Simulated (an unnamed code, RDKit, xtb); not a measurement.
# C3H10AlBO: which of the isomers drawn lies lowest?

Which of a sample of isomers of C3H10AlBO is the most stable in the gas at 298.15 K, and what are its properties? The sample is small against all isomers, and the most stable one of this formula need not be in it.

The funnel: GFN2-xTB relaxations, single points with a density functional, relaxations at PBE0-D3(BJ)/def2-SVP, harmonic vibrations (at GFN2-xTB), and a last energy at a higher level. All values are calculated.

### 1 Possible bonding patterns

Isomers were taken from a list of plausible structures; this is a sample, not all of them. That gives 4 candidates.

| label | SMILES | spin |
| --- | --- | --- |
| c225 | B[CH2][Al]([CH3])[O]C | singlet |
| c595 | [BH2][Al]([CH3])[CH2]OC | singlet |
| c641 | B[CH2][AlH][CH2]OC | singlet |
| c996 | B[C@@H](OC)[AlH][CH3] | singlet |

Candidates are built by distance geometry, with a force field where one applies, in up to four conformers (letters a to d).

**Question.** With final energies at CCSD(T)/def2-SVP + MP2/def2-TZVPP - MP2/def2-SVP, which structure will this search put lowest in free energy, and by what margin?

| quantity | value |
| --- | --- |
| lowest structure found | B[CH2][Al]([CH3])[O]C, singlet |
| next finalist | [BH2][CH]1[O]([CH3])[AlH]1[CH3] ‡, singlet, 43.8 kcal/mol higher in G |
| share at equilibrium, among the finalists | 100.0 % |

`B[CH2][Al]([CH3])[O]C` comes out lowest. Among the finalists first place is clear (43.8 kcal/mol); structures outside the list aren't covered. GFN2-xTB, HF/STO-3G, r2SCAN-D4/def2-SVP, PBE0-D3(BJ)/def2-SVP, HF/def2-SVP and MP2/def2-SVP already put its bonding pattern lowest among the structures in one piece. Lowest found is not proven lowest: the search is finite, and each finalist counts with one conformer. Only 4 drawn patterns were tried, so whole families of isomers are missing, and the result ranks this sample alone.

‡ marks the bonded skeleton alone, with all bonds drawn single: no Lewis structure was assigned that passes a check against the bond lengths.

Hardware: 44 of the runs behind this (inputs of 16 atoms), on 2 threads of Intel Xeon 6975P-C (Granite Rapids). One program was a development build of the unnamed code.
